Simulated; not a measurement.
# LaPt2: the cost of one run

Method: reference: DFT r2SCAN, plane waves, PAW, scalar-relativistic, no spin polarisation.

1 further run of the same task is left out (set aside as unsound or not needed).

## 1. Starting point

Symmetry: Cmcm, No. 63, orthorhombic system. Conventional cell: a = 9.312 Å, b = 5.302 Å, c = 5.257 Å, α = 90.00°, β = 90.00°, γ = 90.00°. La (site symmetry m2m) is surrounded by 10 Pt at 3.07 to 3.10 Å and 2 La at 3.51 Å. Pt (site symmetry m) has 7 Pt at 3.07 to 3.51 Å and 5 La at 3.07 to 3.10 Å as nearest neighbours.

Structure file:

```cif
data_structure
_symmetry_space_group_name_H-M 'Cmcm'
_symmetry_Int_Tables_number 63
_cell_length_a 9.3116
_cell_length_b 5.3024
_cell_length_c 5.2569
_cell_angle_alpha 90.000
_cell_angle_beta 90.000
_cell_angle_gamma 90.000
_cell_volume 259.55
loop_
_atom_site_label
_atom_site_type_symbol
_atom_site_symmetry_multiplicity
_atom_site_Wyckoff_symbol
_atom_site_fract_x
_atom_site_fract_y
_atom_site_fract_z
_atom_site_occupancy
La1 La 4 c 0.00000 0.22000 0.25000 1
Pt1 Pt 8 g 0.16700 0.72000 0.25000 1
```

## 2. The reference run

The input, input.yaml:

```yaml
crystal:
  lattice:
    - [0.0, 5.302372, 0.0]
    - [4.655781, -2.651186, 0.0]
    - [0.0, 0.0, -5.256939]
  atoms:
    - { symbol: La, position: [0.22, 0.0, 0.75] }
    - { symbol: La, position: [0.78, 0.0, 0.25] }
    - { symbol: Pt, position: [0.887, 0.334, 0.75] }
    - { symbol: Pt, position: [0.113, 0.666, 0.25] }
    - { symbol: Pt, position: [0.447, 0.334, 0.25] }
    - { symbol: Pt, position: [0.553, 0.666, 0.75] }
  symmetry: { tolerance: 0.0003 }
kpoints:
  mp_grid: { grid: [4, 4, 4], shift: [0, 0, 0] }
magnetization:
  spin_polarized: false
scf:
  occupations: { method: fermi_dirac, width: 0.0217 }
hamiltonian:
  pseudopotentials: { kind: paw }
  xc: r2scan
basis:
  ecutwfc: 500
output:
  forces: true
  stress: true
  eigenvalues: true
```

Run with:

```
dft run input.yaml --threads 1 --pin off --max-ram 2560MiB --backend cpu --events-out ev --progress --plain --runs-dir out
```

What time and memory should one allow on 1 thread of Intel Xeon Platinum 8375C at 2.90GHz (Ice Lake), shared host?

About 18 s, with a peak of 0.8 GiB.
